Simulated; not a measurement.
# Au2Cl3: one candidate structure, part 2 of 2

Aim: relax Au2Cl3 from this start, A-type sesquioxide type (P-3m1, No. 164), and see where it ends.

DFT PBE, scalar-relativistic, plane waves, PAW. Earlier steps stand in the parts before.

## Step 4: Relaxing cell and atoms

input.yaml reads:

```yaml
crystal:
  lattice:
    - [4.0645957023, 0.0, 0.0]
    - [-2.0322978511, 3.5200431343, 0.0]
    - [0.0, 0.0, 8.9405388749]
  atoms:
    - { symbol: Au, position: [0.3333333333, 0.6666666667, 0.1807932567] }
    - { symbol: Au, position: [0.6666666667, 0.3333333333, 0.8192067433] }
    - { symbol: Cl, position: [0.0, 0.0, 0.0] }
    - { symbol: Cl, position: [0.3333333333, 0.6666666667, 0.7027140766] }
    - { symbol: Cl, position: [0.6666666667, 0.3333333333, 0.2972859234] }
basis:
  ecutwfc: 420
kpoints:
  mp_grid: { grid: [12, 12, 4] }
hamiltonian:
  xc: pbe
scf:
  occupations: { method: gaussian, width: 0.1 }
output:
  forces: true
  stress: true
  eigenvalues: true
relax:
  adjacent_minimum: "off"
  f_tol: 0.01
  max_steps: 80
  cell: { stress_tol: 0.05 }
```

Command:

```
dft run input.yaml --threads 1 --pin off --max-ram 2560MiB --backend cpu --events-out ev --progress --plain --runs-dir out
```

The program printed:

```text
Warning: RAYON_NUM_THREADS=1 ignored (pool sized by the plan → 1); use --threads N
Engine: dft, aarch64-unknown-linux-gnu
Pseudopotentials: kind: paw
Pseudopotential: Au, paw, valence charge 19, recommended cutoff 420 eV (normal), Au.paw
Pseudopotential: Cl, paw, valence charge 7, recommended cutoff 420 eV (normal), Cl.paw
Functional definition: PBE
  parameter kappa = 0.804
  parameter beta = 0.06672455060314922
  exchange = pbe_x(kappa = kappa, mu = beta*pi^2/3)
  correlation = pbe_c(beta = beta)
Crystal: 5 atoms, lattice volume = 127.917 Å³
Basis set: ecut = 420 eV, 2501 PW (Γ), exchange–correlation on 60×60×120 points (8 copies of the dense FFT grid, shifted against one another)
Bands: 36, of which v1, the nominal top of the filled ones, is band 30 counted from 1 (29 counted from 0)
Symmetry: 12 space group operations
Space group: P-3m1 (ITA 164), of the structure as read, at distance tolerance 5.0e-5 Å
k-points: 69 of 576
Non-local potential: Au, projectors of the file, l = 0: 3, l = 1: 2, l = 2: 2, l = 3: 1
Non-local potential: Cl, projectors of the file, l = 0: 2, l = 1: 2, l = 2: 2
PAW form: soft (Blöchl's): semilocal exchange-correlation on the pseudo side does not see the compensation charge
PAW one-centre angular grid: Au, 590 points (default); XC on 64 Gauss nodes
PAW one-centre angular grid: Cl, 110 points (default); XC on 64 Gauss nodes
Initial density: superposition of atomic densities (neutral atoms: chi_scale 0, normalization atom), corrected by the library's trained network
Initial wavefunctions: pseudopotential atomic-orbital guess
Functional: x = pbe(κ = 0.804, μ = 0.2195149727645171), c = pbe(β = 0.06672455060314922)
SCF iter   1: F=—  HF=-29537.156250 eV  |F-HF|=—  |Δ(HF+E_count)|=         —  Δρ=4.89e-3  dr2=4.87e-2  ethr=1.77e-3  ⟨swp⟩=5.9  Hψ=10141  notcnv=0
preconditioner: auto → LDOS  [metal: Δε(μ)=0.009 eV  Ē_g=9.937 eV  σ=0.100 eV  W_gap=0.05  n_scr=36 (ndim 8)  ℏωp=21.5 eV  f_vac=0.181  D(μ)=5.31/eV (n_scr^D=36)  β→1.0]
SCF iter   2: F=—  HF=-29537.152193 eV  |F-HF|=—  |Δ(HF+E_count)|=   4.06e-3  Δρ=3.60e-3  dr2=2.56e-2  ethr=8.26e-5  ⟨swp⟩=2.0  Hψ=4854  notcnv=0  defer=106
SCF iter   3: F=—  HF=-29537.145697 eV  |F-HF|=—  |Δ(HF+E_count)|=   6.50e-3  Δρ=1.33e-3  dr2=6.73e-3  ethr=4.34e-5  ⟨swp⟩=2.0  Hψ=3659  notcnv=0  defer=106
SCF iter   4: F=—  HF=-29537.144826 eV  |F-HF|=—  |Δ(HF+E_count)|=   8.71e-4  Δρ=8.56e-4  dr2=2.47e-3  ethr=1.14e-5  ⟨swp⟩=1.0  Hψ=2378  notcnv=0  defer=106
SCF iter   5: F=—  HF=-29537.144339 eV  |F-HF|=—  |Δ(HF+E_count)|=   4.87e-4  Δρ=2.71e-4  dr2=1.44e-4  ethr=4.19e-6  ⟨swp⟩=2.3  Hψ=3145  notcnv=0  defer=106
SCF iter   6: F=—  HF=-29537.144311 eV  |F-HF|=—  |Δ(HF+E_count)|=   2.85e-5  Δρ=1.06e-4  dr2=2.27e-5  ethr=2.44e-7  ⟨swp⟩=2.0  Hψ=3678  notcnv=0  defer=106
SCF iter   7: F=—  HF=-29537.144312 eV  |F-HF|=—  |Δ(HF+E_count)|=   1.20e-6  Δρ=6.02e-5  dr2=8.25e-6  ethr=3.84e-8  ⟨swp⟩=2.1  Hψ=3822  notcnv=0  defer=43
SCF iter   8: F=—  HF=-29537.144310 eV  |F-HF|=—  |Δ(HF+E_count)|=   1.48e-6  Δρ=2.58e-5  dr2=1.78e-6  ethr=1.40e-8  ⟨swp⟩=2.0  Hψ=3637  notcnv=0  defer=43
SCF iter   9: F=—  HF=-29537.144310 eV  |F-HF|=—  |Δ(HF+E_count)|=   3.49e-7  Δρ=7.34e-6  dr2=1.41e-7  ethr=3.02e-9  ⟨swp⟩=2.0  Hψ=3518  notcnv=0  defer=42
SCF iter  10: F=-29537.144310 eV  HF=-29537.144310 eV  |F-HF|=3.04e-9  |Δ(HF+E_count)|=   2.88e-8  Δρ=1.58e-6  dr2=2.59e-9  ethr=1.69e-10  ⟨swp⟩=9.1  Hψ=10240  notcnv=0
SCF 1 converged in 10 iterations: F = -29537.144310 eV  dr2 = 2.59e-9
relax step   1: F+E_penalty+E_count = -29537.14430996 eV  Δ(F+E_penalty+E_count) = +0.000e0 eV  max|allowed force component| = 1.410e-2 eV/Å  Δτ_max = 0.0000 Å  P = +0.122 GPa  Ω = 127.917 Å³  (10 SCF iters, dr2 threshold 1.00e-7 eV, accepted)
Crystal: 5 atoms, lattice volume = 128.363 Å³
Initial density: handed on by an earlier stage of this run
Initial wavefunctions: those handed on with the density
iter 1 solved again at ethr=1.97e-7 eV; its pass at ethr=3.10e-3 eV (dr2=1.16e-4 eV) is discarded
SCF iter   1: F=—  HF=-29537.144517 eV  |F-HF|=—  |Δ(HF+E_count)|=         —  Δρ=2.93e-4  dr2=6.64e-5  ethr=1.97e-7  ⟨swp⟩=3.1  Hψ=11579  notcnv=0
preconditioner: auto → LDOS  [metal: Δε(μ)=0.021 eV  Ē_g=9.943 eV  σ=0.100 eV  W_gap=0.12  n_scr=36 (ndim 8)  ℏωp=21.5 eV  f_vac=0.180  D(μ)=5.57/eV (n_scr^D=48)  β→1.0]
SCF iter   2: F=—  HF=-29537.144511 eV  |F-HF|=—  |Δ(HF+E_count)|=   5.95e-6  Δρ=9.73e-5  dr2=4.76e-5  ethr=1.12e-7  ⟨swp⟩=2.0  Hψ=3852  notcnv=0
SCF iter   3: F=—  HF=-29537.144509 eV  |F-HF|=—  |Δ(HF+E_count)|=   1.48e-6  Δρ=6.61e-5  dr2=1.17e-5  ethr=8.07e-8  ⟨swp⟩=2.0  Hψ=3741  notcnv=0
SCF iter   4: F=—  HF=-29537.144507 eV  |F-HF|=—  |Δ(HF+E_count)|=   1.90e-6  Δρ=3.38e-5  dr2=5.19e-6  ethr=1.98e-8  ⟨swp⟩=2.6  Hψ=3893  notcnv=0
SCF iter   5: F=—  HF=-29537.144507 eV  |F-HF|=—  |Δ(HF+E_count)|=   9.02e-7  Δρ=1.18e-5  dr2=4.37e-7  ethr=8.79e-9  ⟨swp⟩=2.1  Hψ=2955  notcnv=0
SCF iter   6: F=-29537.144506 eV  HF=-29537.144506 eV  |F-HF|=2.55e-8  |Δ(HF+E_count)|=   8.97e-8  Δρ=4.45e-6  dr2=3.35e-8  ethr=8.58e-11  ⟨swp⟩=3.0  Hψ=9930  notcnv=0
SCF 2 converged in 6 iterations: F = -29537.144506 eV  dr2 = 3.35e-8
relax step   2: F+E_penalty+E_count = -29537.14450647 eV  Δ(F+E_penalty+E_count) = -1.965e-4 eV  max|allowed force component| = 1.250e-2 eV/Å  Δτ_max = 0.0062 Å  P = -0.033 GPa  Ω = 128.363 Å³  energy of the carried Pulay correction = -5.013e-5 eV  (6 SCF iters, dr2 threshold 5.06e-8 eV, accepted)
Crystal: 5 atoms, lattice volume = 128.710 Å³
Basis set: ecut = 420 eV, 2513 PW (Γ), exchange–correlation on 60×60×120 points (8 copies of the dense FFT grid, shifted against one another)
iter 1 solved again at ethr=3.53e-7 eV; its pass at ethr=3.10e-3 eV (dr2=2.08e-4 eV) is discarded
SCF iter   1: F=—  HF=-29537.144628 eV  |F-HF|=—  |Δ(HF+E_count)|=         —  Δρ=4.22e-4  dr2=1.39e-4  ethr=3.53e-7  ⟨swp⟩=3.0  Hψ=11205  notcnv=0
preconditioner: auto → LDOS  [metal: Δε(μ)=0.021 eV  Ē_g=9.941 eV  σ=0.100 eV  W_gap=0.12  n_scr=36 (ndim 8)  ℏωp=21.5 eV  f_vac=0.182  D(μ)=5.56/eV (n_scr^D=48)  β→1.0]
SCF iter   2: F=—  HF=-29537.144620 eV  |F-HF|=—  |Δ(HF+E_count)|=   8.52e-6  Δρ=2.32e-4  dr2=1.03e-4  ethr=2.36e-7  ⟨swp⟩=2.0  Hψ=3976  notcnv=0
SCF iter   3: F=—  HF=-29537.144590 eV  |F-HF|=—  |Δ(HF+E_count)|=   2.99e-5  Δρ=5.31e-5  dr2=5.13e-6  ethr=1.75e-7  ⟨swp⟩=2.0  Hψ=3851  notcnv=0
SCF iter   4: F=—  HF=-29537.144587 eV  |F-HF|=—  |Δ(HF+E_count)|=   2.87e-6  Δρ=2.98e-5  dr2=2.44e-6  ethr=8.69e-9  ⟨swp⟩=2.0  Hψ=3720  notcnv=0
SCF iter   5: F=—  HF=-29537.144587 eV  |F-HF|=—  |Δ(HF+E_count)|=   2.91e-7  Δρ=2.14e-5  dr2=1.08e-6  ethr=4.14e-9  ⟨swp⟩=2.1  Hψ=3460  notcnv=0
SCF iter   6: F=—  HF=-29537.144586 eV  |F-HF|=—  |Δ(HF+E_count)|=   2.54e-7  Δρ=6.35e-6  dr2=8.37e-8  ethr=1.84e-9  ⟨swp⟩=2.4  Hψ=3604  notcnv=0
SCF iter   7: F=-29537.144586 eV  HF=-29537.144586 eV  |F-HF|=3.84e-9  |Δ(HF+E_count)|=   1.53e-8  Δρ=1.74e-6  dr2=5.50e-9  ethr=1.66e-11  ⟨swp⟩=3.0  Hψ=9780  notcnv=0
SCF 3 converged in 7 iterations: F = -29537.144586 eV  dr2 = 5.50e-9
relax step   3: F+E_penalty+E_count = -29537.14458635 eV  Δ(F+E_penalty+E_count) = -7.988e-5 eV  max|allowed force component| = 4.501e-3 eV/Å  Δτ_max = 0.0098 Å  P = -0.022 GPa  Ω = 128.710 Å³  energy of the carried Pulay correction = -8.900e-5 eV  (7 SCF iters, dr2 threshold 9.77e-9 eV, accepted)
[... 15 lines left out ...]
relax step   4: F+E_penalty+E_count = -29537.14464652 eV  Δ(F+E_penalty+E_count) = -6.018e-5 eV  max|allowed force component| = 3.247e-3 eV/Å  Δτ_max = 0.0111 Å  P = +0.002 GPa  Ω = 129.159 Å³  energy of the carried Pulay correction = -1.391e-4 eV  (10 SCF iters, accepted)
[... 15 lines left out ...]
relax step   5: F+E_penalty+E_count = -29537.14467507 eV  Δ(F+E_penalty+E_count) = -2.855e-5 eV  max|allowed force component| = 7.225e-3 eV/Å  Δτ_max = 0.0104 Å  P = +0.022 GPa  Ω = 129.653 Å³  energy of the carried Pulay correction = -1.941e-4 eV  (10 SCF iters, accepted)
[... 13 lines left out ...]
relax step   6: F+E_penalty+E_count = -29537.14467986 eV  Δ(F+E_penalty+E_count) = -4.792e-6 eV  max|allowed force component| = 6.351e-3 eV/Å  Δτ_max = 0.0065 Å  P = +0.023 GPa  Ω = 130.018 Å³  energy of the carried Pulay correction = -2.345e-4 eV  (8 SCF iters, accepted)
Basis set: ecut = 420 eV, 2539 PW (Γ), exchange–correlation on 60×60×128 points (8 copies of the dense FFT grid, shifted against one another)
Initial wavefunctions: pseudopotential atomic-orbital guess (no wavefunctions were taken with the density)
iter 1 solved again at ethr=1.26e-7 eV; its pass at ethr=3.10e-3 eV (dr2=7.45e-5 eV) is discarded
SCF iter   1: F=—  HF=-29537.143853 eV  |F-HF|=—  |Δ(HF+E_count)|=         —  Δρ=1.26e-4  dr2=5.92e-7  ethr=1.26e-7  ⟨swp⟩=3.5  Hψ=16510  notcnv=0
preconditioner: auto → LDOS  [metal: Δε(μ)=0.016 eV  Ē_g=9.936 eV  σ=0.100 eV  W_gap=0.09  n_scr=36 (ndim 8)  ℏωp=21.4 eV  f_vac=0.190  D(μ)=5.57/eV (n_scr^D=50)  β→1.0]
SCF iter   2: F=—  HF=-29537.144894 eV  |F-HF|=—  |Δ(HF+E_count)|=   1.04e-3  Δρ=6.88e-6  dr2=5.66e-8  ethr=1.00e-9  ⟨swp⟩=3.0  Hψ=5703  notcnv=0
SCF iter   3: F=—  HF=-29537.144894 eV  |F-HF|=—  |Δ(HF+E_count)|=   1.15e-7  Δρ=2.28e-6  dr2=5.78e-9  ethr=9.59e-11  ⟨swp⟩=2.0  Hψ=4519  notcnv=0
SCF iter   4: F=—  HF=-29537.144894 eV  |F-HF|=—  |Δ(HF+E_count)|=   7.04e-8  Δρ=9.76e-7  dr2=1.43e-9  ethr=9.80e-12  ⟨swp⟩=2.0  Hψ=4381  notcnv=0
SCF iter   5: F=—  HF=-29537.144894 eV  |F-HF|=—  |Δ(HF+E_count)|=  1.09e-11  Δρ=5.66e-7  dr2=4.95e-10  ethr=2.42e-12  ⟨swp⟩=2.0  Hψ=3595  notcnv=0
SCF iter   6: F=—  HF=-29537.144894 eV  |F-HF|=—  |Δ(HF+E_count)|=  6.69e-10  Δρ=3.03e-7  dr2=2.04e-10  ethr=1.00e-12  ⟨swp⟩=2.2  Hψ=3530  notcnv=0
SCF iter   7: F=-29537.144894 eV  HF=-29537.144894 eV  |F-HF|=0.00e0  |Δ(HF+E_count)|=  5.46e-11  Δρ=1.31e-7  dr2=3.81e-11  ethr=1.00e-12  ⟨swp⟩=3.1  Hψ=8593  notcnv=0
SCF 7 converged in 7 iterations: F = -29537.144894 eV  dr2 = 3.81e-11
relax step   7: F+E_penalty+E_count = -29537.14489397 eV  Δ(F+E_penalty+E_count) = -2.141e-4 eV  max|allowed force component| = 6.380e-3 eV/Å  Δτ_max = 0.0000 Å  P = +0.022 GPa  Ω = 130.018 Å³  stress off target by 2.38e-2 GPa  SCF on the basis re-selected at this cell (its energy is not comparable with the rows above)  (7 SCF iters)
basis re-selected at this cell: Δ(F+E_penalty+E_count) = -2.141e-4 eV, ΔP = -0.001 GPa vs the last step (what re-selecting the basis moved, of the pressure what is left beyond the Pulay correction that the steps carried, after the strain that the cell walked since its last selection, with what the two solves' SCF thresholds leave and, on support functions, any second-order correction that the steps lacked; it is no measure of the basis error at this ecutwfc). The dense FFT grid was sized anew with the basis: this SCF ran on 30×30×64 points, the steps before it on 30×30×60, so part of this shift can come from that change (see relax.cell in the input reference). This SCF's stress stands 2.38e-2 GPa from its target on what of the cell is left free (relax.cell.stress_tol is 5.00e-2 GPa) and its largest allowed force component is 6.38e-3 eV/Å (relax.f_tol is 1.00e-2 eV/Å): within both
SCF converged after 7 iterations
Free energy (F): -29537.144894 eV
Harris-Foulkes:  -29537.144894 eV  (|F-HF|=0.00e0)
Internal energy: -29537.117053 eV  (E = F + TS)
E sigma→0 (E₀):  -29537.130974 eV
Entropy (-TS):   -0.027841 eV (-5.568 meV/atom)
Fermi energy:    5.795263 eV
--- Per-component energies (eV) ---
  E_band       = -936.817141
  E_kinetic    = 1688.414014
  E_local      = -8248.142309  (includes V_loc(G=0)·N_el)
  E_nonlocal   = 239.872024
  E_hartree    = 3504.110726
  E_xc         = -771.255225
  E_vxc        = -908.176284  (∫ρ·V_xc dr)
  E_paw        = -21393.563705  (= ΣΔE_a)
  E_vpaw       = -717.008663  (= ΣTr[D̂ρ^β])
  E_aug_tail   = 0.003081  (compensation charges beyond the density's cutoff)
  E_ewald      = -4556.555660
  E_smearing   = -0.027841  (= −TS)
  E_closure    = -0.000000  (closes the sum)
  Σ components = -29537.144894   (vs F -29537.144894, Δ=0.00e0)
--- Forces (eV/Å), atoms counted from 1 ---
  atom   1  Au     0.00000000    -0.00000000    -0.00638010
  atom   2  Au    -0.00000000     0.00000000     0.00638010
  atom   3  Cl    -0.00000000     0.00000000     0.00000000
  atom   4  Cl     0.00000000     0.00000000    -0.00597979
  atom   5  Cl     0.00000000    -0.00000000     0.00597979
  max |Σ_I F_I| component: 1.85e-17 eV/Å
--- Stress (GPa, compression-positive) ---
        0.023822      -0.000000      -0.000000
       -0.000000       0.023822      -0.000000
       -0.000000      -0.000000       0.018499
  P = ⅓ Tr σ = 0.0220 GPa (0.220 kbar)
--- Band table (eV; the first three rows and the last of 69) ---
  k-point 0: bands = ["-98.1836", "-98.1836", "-49.7030", "-49.7030", "-49.7028", "-49.7028", "-49.6237", "-49.6226", "-9.6951", "-9.3000", "-8.9688", "0.6968", "0.7712", "0.7712", "1.1495", "1.1495", "1.6623", "3.0485", "3.0485", "3.1114", "3.1114", "3.2644", "3.4521", "3.4521", "3.8473", "4.5326", "5.4378", "5.4378", "6.1086", "6.1086", "6.9283", "8.7798", "10.3510", "13.0754", "13.0754", "13.3768"]
  k-point 1: bands = ["-98.1836", "-98.1836", "-49.7030", "-49.7030", "-49.7028", "-49.7028", "-49.6237", "-49.6226", "-9.6889", "-9.3160", "-8.9587", "0.6465", "0.7682", "0.7682", "1.1540", "1.1540", "1.7753", "3.0475", "3.0475", "3.1119", "3.1119", "3.1972", "3.4478", "3.4478", "3.8514", "4.4765", "5.4468", "5.4468", "6.1035", "6.1035", "7.1079", "8.6262", "10.3437", "13.0377", "13.0377", "13.1676"]
  k-point 2: bands = ["-98.1836", "-98.1836", "-49.7030", "-49.7030", "-49.7028", "-49.7028", "-49.6237", "-49.6226", "-9.6823", "-9.3317", "-8.9493", "0.6028", "0.7654", "0.7654", "1.1584", "1.1584", "1.8913", "3.0466", "3.0466", "3.1123", "3.1123", "3.1194", "3.4434", "3.4434", "3.8535", "4.4280", "5.4560", "5.4560", "6.0983", "6.0983", "7.3204", "8.4361", "10.3353", "13.0025", "13.0025", "13.0360"]
  k-point 68: bands = ["-98.1836", "-98.1836", "-49.7042", "-49.7042", "-49.7042", "-49.7038", "-49.6229", "-49.6229", "-9.1557", "-9.0935", "-9.0935", "0.5868", "0.5868", "1.1705", "1.2115", "1.4927", "1.7251", "1.7251", "2.3624", "2.3624", "3.1468", "3.4574", "3.4574", "3.6166", "4.0302", "4.0302", "4.6672", "4.7161", "4.7161", "5.7957", "9.2201", "9.2201", "13.0624", "13.0624", "13.2849", "13.8020"]
--- Relaxed structure (6 steps of the walk, 6 accepted, 1 SCFs on fresh bases) ---
  F+E_penalty+E_count = -29537.14489397 eV   max|allowed force component| = 6.380e-3 eV/Å   (the final SCF, on the basis selected at the relaxed cell)
  cell:  # Å, volume = 130.0176 Å³
    - [4.066801580383919, -2.8883129997015993e-11, 1.692723649443162e-29]
    - [-2.0334007901669455, 3.521953480777618, -2.0661081513720474e-18]
    - [-3.633824356913508e-32, -5.247697128198556e-18, 9.077487957049765]
  atoms:
    - { symbol: Au, position: [0.3333333333333333, 0.6666666666666666, 0.17942642141581086] }
    - { symbol: Au, position: [0.6666666666666665, 0.3333333333333333, 0.820573578584189] }
    - { symbol: Cl, position: [2.1546732606255775e-34, 4.814765860520922e-34, -1.8546030753437107e-68] }
    - { symbol: Cl, position: [0.3333333333333333, 0.6666666666666666, 0.7066534925192935] }
    - { symbol: Cl, position: [0.6666666666666665, 0.3333333333333333, 0.2933465074807063] }
```

Run time: 1.8 min. Hardware: 1 thread of Arm Neoverse V2, shared host; peak memory 0.53 GiB.

Step by step:

```
step  energy from step 1 (eV/cell)  largest force component (eV/Å)  pressure (GPa)  volume (Å³)
   1                        0.0000                          0.0141            0.12       127.92
   2                       -0.0002                          0.0125           -0.03       128.36
   3                       -0.0003                          0.0045           -0.02       128.71
   4                       -0.0003                          0.0032            0.00       129.16
   5                       -0.0004                          0.0072            0.02       129.65
   6                       -0.0004                          0.0064            0.02       130.02
   7                       -0.0006                          0.0064            0.02       130.02
```

Step 1 is the start. Step 7 repeats the geometry before it on a plane-wave basis chosen anew for that cell, so its energy need not be comparable with the rows above.

|  | before | after | change |
| --- | --- | --- | --- |
| a (Å) | 4.065 | 4.067 | +0.1 % |
| b (Å) | 4.065 | 4.067 | +0.1 % |
| c (Å) | 8.941 | 9.077 | +1.5 % |
| volume (Å³/atom) | 25.58 | 26.00 | +1.6 % |
| shortest distance (Å) | 2.567 | 2.566 | -0.1 % |
| space group (0.01 Å) | P-3m1 | P-3m1 | same |

Forces and stress were held to the start's 12 operations: a distortion of lower symmetry was not tested.

## Step 5: Results

This closing draws on all 2 parts. Changes of volume or cell count from the first structure of part 1.

Formation energies count from the elements, computed with the same settings in runs not shown here.

```
                          quantity                                                                       value
                              cell  a = 4.067 Å, b = 4.067 Å, c = 9.077 Å, α = 90.00°, β = 90.00°, γ = 120.00°
                       space group                                                             P-3m1 (No. 164)
                            volume                                                               26.00 Å³/atom
                   gap on the mesh                                                                none (metal)
formation energy from the elements                                                              -0.029 eV/atom
```

What this shows: The space group stayed P-3m1, and from the first guess the volume went from 22.40 to 26.00 Å³/atom. With -0.03 eV/atom it lies under the elements, which doesn't yet make it stable against other compounds of them. Spin-orbit coupling is left out for Au. Spin polarisation is off in the runs that give these values; a magnetic solution could lie lower. Layers here are held mostly by dispersion, which this level lacks, so their spacing and the stiffness across them are unreliable there.
